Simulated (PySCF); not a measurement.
# CH7GeNSi2: runs on many settings, part 2 of 2

PySCF 2.14.0. Atoms count from 0. The steps go on from the part before.

## 5. Shielding tensors: PBE0/SBKJC-VDZ

The job: settings as JSON, then the geometry in Å.

```
{"job": {"kind": "nmr", "xc": "PBE0", "basis": "SBKJC-VDZ", "pop": false, "gauge": [2, 0, 0], "scf": {"max_cycle": 51}}, "charge": 0, "multiplicity": 1}
N      0.165303     3.271995    -0.707899
C      0.116505     2.209963    -0.193565
Si     0.052733     0.454725     0.594045
Si     2.043042    -0.742204    -0.002760
Ge    -2.024523    -0.510469    -0.193469
H     -0.093076     0.788180     2.066873
H      1.999234    -2.120145     0.613309
H      3.282610    -0.046804     0.495083
H      2.153751    -0.907487    -1.497559
H     -2.274810    -1.925185     0.381080
H     -2.096715    -0.727333    -1.720368
H     -3.322820     0.254058     0.138423
```

Level: common gauge origin PBE0/SBKJC-VDZ NMR shielding, non-relativistic, gas phase.

Output:

```text
final grid: 96696 points
cycle   1  E = -30.9430004969  dE = -2.187e+00  |g| = 8.288e-01  |ddm| = 4.276e+00
cycle   2  E = -30.7998012379  dE =  1.432e-01  |g| = 1.207e+00  |ddm| = 2.293e+00
cycle   3  E = -31.1272918914  dE = -3.275e-01  |g| = 4.645e-01  |ddm| = 1.328e+00
cycle   4  E = -31.1817689405  dE = -5.448e-02  |g| = 3.717e-02  |ddm| = 5.643e-01
cycle   5  E = -31.1822265654  dE = -4.576e-04  |g| = 8.533e-03  |ddm| = 8.171e-02
cycle   6  E = -31.1822635587  dE = -3.699e-05  |g| = 1.562e-03  |ddm| = 2.026e-02
cycle   7  E = -31.1822645050  dE = -9.463e-07  |g| = 3.916e-04  |ddm| = 3.597e-03
cycle   8  E = -31.1822645759  dE = -7.090e-08  |g| = 4.598e-05  |ddm| = 8.440e-04
cycle   9  E = -31.1822645767  dE = -8.236e-10  |g| = 7.968e-06  |ddm| = 1.205e-04
converged SCF energy = -31.1822645767

GIAO shielding tensors (ppm)
atom      isotropic    diamagn.    paramagn.     s11        s22        s33       span
  0 N          nan         nan         nan        nan        nan        nan        nan
  1 C          nan         nan         nan        nan        nan        nan        nan
  2 Si         nan         nan         nan        nan        nan        nan        nan
  3 Si         nan         nan         nan        nan        nan        nan        nan
  4 Ge         nan         nan         nan        nan        nan        nan        nan
  5 H       38.102      44.068      -5.967     14.337     26.594     73.373     59.036
  6 H       33.681      43.224      -9.543     18.578     30.844     51.621     33.043
  7 H       46.176      64.022     -17.846     37.836     49.737     50.955     13.119
  8 H       42.793      58.970     -16.177     28.620     39.659     60.100     31.480
  9 H       17.921      14.200       3.721    -19.569      7.287     66.044     85.613
 10 H       25.188      26.263      -1.075     -8.148      8.337     75.375     83.523
 11 H       -8.874     -27.309      18.436    -48.551    -30.484     52.415    100.966
```

It took 3.1 s on 1 thread of Arm Neoverse N1, shared host; peak memory 0.41 GiB.

The run ended normally, but its values are not to be used for the molecule: the shieldings of some atoms came out as not-a-number; all coordinates were scaled by 1.03; a common gauge origin replaces GIAOs, so the shieldings depend on where the origin lies; the basis SBKJC-VDZ leaves the core to a potential or lacks core functions, which properties at the nuclei need.

## 6. Nuclear shieldings: OPBE/aug-cc-pVDZ

The job: settings as JSON, then the geometry in Å.

```
{"job": {"kind": "nmr", "xc": "OPBE", "basis": "aug-cc-pVDZ", "pop": false, "scf": {"guess": "sap"}}, "charge": 0, "multiplicity": 1}
N      0.160488     3.176694    -0.687281
C      0.113112     2.145595    -0.187927
Si     0.051197     0.441481     0.576743
Si     1.983536    -0.720586    -0.002680
Ge    -1.965556    -0.495601    -0.187834
H     -0.090365     0.765223     2.006673
H      1.941004    -2.058393     0.595446
H      3.187000    -0.045441     0.480663
H      2.091020    -0.881055    -1.453941
H     -2.208553    -1.869112     0.369981
H     -2.035646    -0.706149    -1.670260
H     -3.226039     0.246658     0.134391
```

Method: GIAO OPBE/aug-cc-pVDZ NMR shielding, non-relativistic, gas phase.

Output:

```text
final grid: 96696 points
cycle   1  E = -2751.7387593612  dE =  1.053e+00  |g| = 2.230e+00  |ddm| = 9.511e+00
cycle   2  E = -2743.5491621289  dE =  8.190e+00  |g| = 4.996e+00  |ddm| = 1.459e+01
cycle   3  E = -2753.3224248254  dE = -9.773e+00  |g| = 6.893e-01  |ddm| = 1.222e+01
cycle   4  E = -2753.3350875808  dE = -1.266e-02  |g| = 6.561e-01  |ddm| = 2.548e+00
cycle   5  E = -2753.4751207338  dE = -1.400e-01  |g| = 7.929e-02  |ddm| = 1.270e+00
cycle   6  E = -2753.4755128632  dE = -3.921e-04  |g| = 9.195e-02  |ddm| = 3.813e-01
cycle   7  E = -2753.4775801469  dE = -2.067e-03  |g| = 1.864e-02  |ddm| = 1.504e-01
cycle   8  E = -2753.4776614472  dE = -8.130e-05  |g| = 1.165e-02  |ddm| = 5.531e-02
cycle   9  E = -2753.4776946626  dE = -3.322e-05  |g| = 1.710e-03  |ddm| = 1.928e-02
cycle  10  E = -2753.4776955116  dE = -8.490e-07  |g| = 4.864e-04  |ddm| = 4.850e-03
cycle  11  E = -2753.4776956097  dE = -9.814e-08  |g| = 1.071e-04  |ddm| = 1.510e-03
cycle  12  E = -2753.4776956142  dE = -4.521e-09  |g| = 2.317e-05  |ddm| = 3.441e-04
cycle  13  E = -2753.4776956144  dE = -2.105e-10  |g| = 5.097e-06  |ddm| = 8.375e-05
converged SCF energy = -2753.4776956144

GIAO shielding tensors (ppm)
atom      isotropic    diamagn.    paramagn.     s11        s22        s33       span
  0 N      -51.014     314.296    -365.309   -227.339   -222.173    296.471    523.810
  1 C       86.078     261.785    -175.707    -16.483    -13.160    287.876    304.359
  2 Si     500.697     886.680    -385.983    485.464    506.039    510.587     25.123
  3 Si     506.762     889.834    -383.072    498.239    502.489    519.557     21.318
  4 Ge    1799.813    2756.287    -956.474   1765.258   1789.121   1845.060     79.803
  5 H       27.096      27.394      -0.298     24.008     24.712     32.569      8.562
  6 H       28.026      30.016      -1.990     24.485     26.056     33.538      9.053
  7 H       27.756      29.040      -1.284     24.264     25.335     33.669      9.405
  8 H       27.887      29.865      -1.978     24.519     26.172     32.971      8.452
  9 H       28.290      28.365      -0.075     21.550     22.874     40.447     18.897
 10 H       28.159      28.439      -0.279     21.589     22.948     39.941     18.352
 11 H       27.955      27.387       0.568     21.300     22.281     40.285     18.985
```

Run time: 60 s. Hardware: 1 thread of Arm Neoverse N1, shared host; peak memory 0.75 GiB.

In short: δ C1 111.1, N0 322.6, Si2 -95.5, Si3 -101.6, H5 4.70, H6 3.90 ppm (means over like atoms).

## 7. Run by run: NMR shifts

Shifts (ppm), means over like atoms, with basis size and wall time:

```
                             run     C1    H5    H6    H9     N0     Si2     Si3  functions  time
PBE0/pcSseg-1 in tetrahydrofuran  129.3  4.53  3.77  3.39  354.3  -103.1  -108.8        158  23 s
                OPBE/aug-cc-pVDZ  111.1  4.70  3.90  3.66  322.6   -95.5  -101.6        199  60 s
```

## 8. What came out

This closing draws on all 2 parts.

```
                                                                               quantity                                            value
                                                        lowest singlet (PBE0/def2-SVPD)                      6.44 eV (192 nm), f = 0.005
                                               brightest single state of those computed                      state 2, 6.74 eV, f = 0.175
                                                                         lowest triplet                                          5.65 eV
                                13C shifts against TMS (PBE0/pcSseg-1, tetrahydrofuran)                                        129.3 ppm
1H shifts against TMS (PBE0/pcSseg-1, tetrahydrofuran, means over atoms taken as alike)                             4.53, 3.77, 3.39 ppm
                                15N shifts against NH3 (PBE0/pcSseg-1, tetrahydrofuran)                                        354.3 ppm
                               29Si shifts against TMS (PBE0/pcSseg-1, tetrahydrofuran)                               -103.1, -108.8 ppm
                                      shieldings of Ge (PBE0/pcSseg-1, tetrahydrofuran)                                   Ge4 1684.6 ppm
                                     largest coupling of the table (BHandHLYP/pcSseg-0)                       1J(Si,H) Si2–H5, -317.8 Hz
                                                               range of the shift of N0                               322.6 to 354.3 ppm
                                                          property runs in this session  5, of which 0 failed and 1 gave unsound results
```

**Reading.** Single values in the summary come from the first sound run of each kind (PBE0/def2-SVPD; PBE0/pcSseg-1; BHandHLYP/pcSseg-0), which need not be the best level. The first singlet state (HOMO→LUMO+1 0.90) lies at 6.44 eV and is weak; of the 6 states computed, the strongest absorption comes from state 2 at 6.74 eV. The lowest triplet lies 0.80 eV below the lowest singlet (triplets in Tamm-Dancoff, singlets in full TDDFT). At PBE0/pcSseg-1: Shielding is most anisotropic at N0 (span 570 ppm, paramagnetic term -424 ppm). In the run at BHandHLYP/pcSseg-0, the largest coupling of the table is Si2–H5, -317.8 Hz, of which the Fermi-contact term gives -317.9 Hz. Among the atoms with a shift in every run: In ppm, N0 moves most: its shift spreads over 31.7 ppm, from 322.6 (OPBE/aug-cc-pVDZ) to 354.3 (PBE0/pcSseg-1 in tetrahydrofuran). Each shift counts from a reference computed in the same medium, and that reference moves with the solvent too, so shifts and shieldings show the solvent's effect differently. Spin-orbit coupling is left out, which matters for shieldings and couplings at and beside the heavy atoms. Couplings from bases without tight functions are rough.
